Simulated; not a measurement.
This script drives the program, Python API.

The script, `ch5asos.py`:
```python
"""Harmonic frequencies of CH5AsOS at its relaxed geometry."""

from dataclasses import dataclass

import dft as az
from ase import Atoms
from ase.thermochemistry import IdealGasThermo
import numpy as np


@dataclass
class Settings:
    basis_set: str = "def2-SVP"
    xc: str = "B3LYP"


opts = Settings()


def main() -> None:
    geometry_ang = [
        ("O", [-0.4027, 0.5873, -1.567]),
        ("C", [0.5, 0.7533, -0.5644]),
        ("S", [1.0266, -0.8945, -0.0573]),
        ("As", [-0.86, -1.4365, 0.8855]),
        ("H", [-0.719, 1.5502, -1.8331]),
        ("H", [0.0763, 1.3163, 0.3059]),
        ("H", [1.4108, 1.3208, -0.9394]),
        ("H", [-0.2891, -2.7002, 1.5635]),
        ("H", [-0.6545, -0.543, 2.1891]),
    ]
    ch5asos = az.Crystal.molecule()
    for symbol, xyz in geometry_ang:
        ch5asos = ch5asos.atom(symbol, xyz)

    calc = (
        ch5asos.calculation()
        .basis(gaussian=opts.basis_set)
        .functional(opts.xc)
    )
    symbols = [site.symbol for site in ch5asos.cartesian_sites]
    start = np.array([site.position_ang for site in ch5asos.cartesian_sites], dtype=float)
    data = calc.relax(force_tolerance=0.003, max_steps=100).run(threads=1, pin="off").report
    end = np.array(data["positions_ang"])

    print("bond        before    after (A)")
    for i, j in [(0, 1), (0, 4), (1, 2), (1, 5), (1, 6), (2, 3), (3, 7), (3, 8)]:
        d0, d1 = (np.linalg.norm(xyz[i] - xyz[j]) for xyz in (start, end))
        print(f"{symbols[i]}{i}-{symbols[j]}{j}".ljust(10), f"{d0:8.4f} {d1:8.4f}")

    # frequencies need a stationary point, so they are taken at the relaxed geometry
    minimum = az.Crystal.molecule()
    for symbol, xyz in zip(symbols, end):
        minimum = minimum.atom(symbol, xyz.tolist())
    vibrating = (
        minimum.calculation()
        .basis(gaussian=opts.basis_set)
        .functional(opts.xc)
        .phonons(temperatures=(298.15, 498.15, 100))
    )
    vib = vibrating.run(threads=1, pin="off").report["vibrations"]
    sums = vib["harmonic_sums"]
    modes = [m["omega_inv_cm"] for m in sums["modes_at_gamma"] if m["rigid_motion"] == "no"]
    print("frequencies (1/cm):", " ".join(f"{w:.0f}" for w in modes))
    print("imaginary modes:", sum(w < 0 for w in modes), " zero-point energy:", round(sums["zero_point_energy_ev"], 4), "eV")
    # rigid rotor and ideal gas, symmetry number taken as one
    gas = IdealGasThermo(vib_energies=[w / 8065.544 for w in modes if w > 0], geometry="linear" if len(modes) == 3 * len(symbols) - 5 else "nonlinear",
                         atoms=Atoms(symbols, positions=end), symmetrynumber=1, spin=0.0)
    print(f"H(298 K) - E = {gas.get_enthalpy(298.15, verbose=False):.4f} eV")
    print(f"S(298 K, 1 bar) = {96485.33 * gas.get_entropy(298.15, 1e5, verbose=False):.1f} J/(mol K) with symmetry number 1")

    # all hydrogen replaced by deuterium
    heavier = vibrating.phonons(masses={"H": 2.014102}).run(threads=1, pin="off").report["vibrations"]["harmonic_sums"]
    print("deuterated (1/cm):", " ".join(f"{m['omega_inv_cm']:.0f}" for m in heavier["modes_at_gamma"] if m["rigid_motion"] == "no"))
    print("zero-point energy falls by", round(sums["zero_point_energy_ev"] - heavier["zero_point_energy_ev"], 4), "eV")


if __name__ == "__main__":
    main()
```

It is started by `python ch5asos.py`. How long does it take on 1 thread of AMD EPYC 9R45 96-Core Processor (Zen 5) (shared host), and how much memory does it need?

It took about 4.1 min, with a peak of 0.37 GiB, for 3 runs of the engine.

```console
$ python ch5asos.py
bond        before    after (A)
O0-C1        1.3593   1.3879
O0-H4        1.0479   0.9674
C1-S2        1.8027   1.8604
C1-H5        1.1198   1.1051
C1-H6        1.1368   1.1005
S2-As3       2.1776   2.2743
As3-H7       1.5436   1.5291
As3-H8       1.5937   1.5307
frequencies (1/cm): 42 115 176 338 389 408 646 698 721 911 1017 1107 1187 1318 1382 1462 2171 2184 3018 3116 3796
imaginary modes: 0  zero-point energy: 1.6244 eV
H(298 K) - E = 1.8268 eV
S(298 K, 1 bar) = 348.3 J/(mol K) with symmetry number 1
deuterated (1/cm): 39 84 151 266 373 384 498 516 617 713 729 848 998 1014 1065 1154 1545 1556 2197 2314 2764
zero-point energy falls by 0.3954 eV
```

Caveats:
- The frequencies are harmonic and unscaled, in a modest basis. The result belongs to the one conformer reached from this start, and soft torsions count as harmonic oscillators.
- b3lyp holds the VWN-RPA fit, as in Gaussian; the form of ORCA and Turbomole is b3lyp5.
- The entropy takes a symmetry number of 1; a symmetric molecule's is lower by R ln(sigma).

(Lines on the test bed's own set-up are left out of the output.)
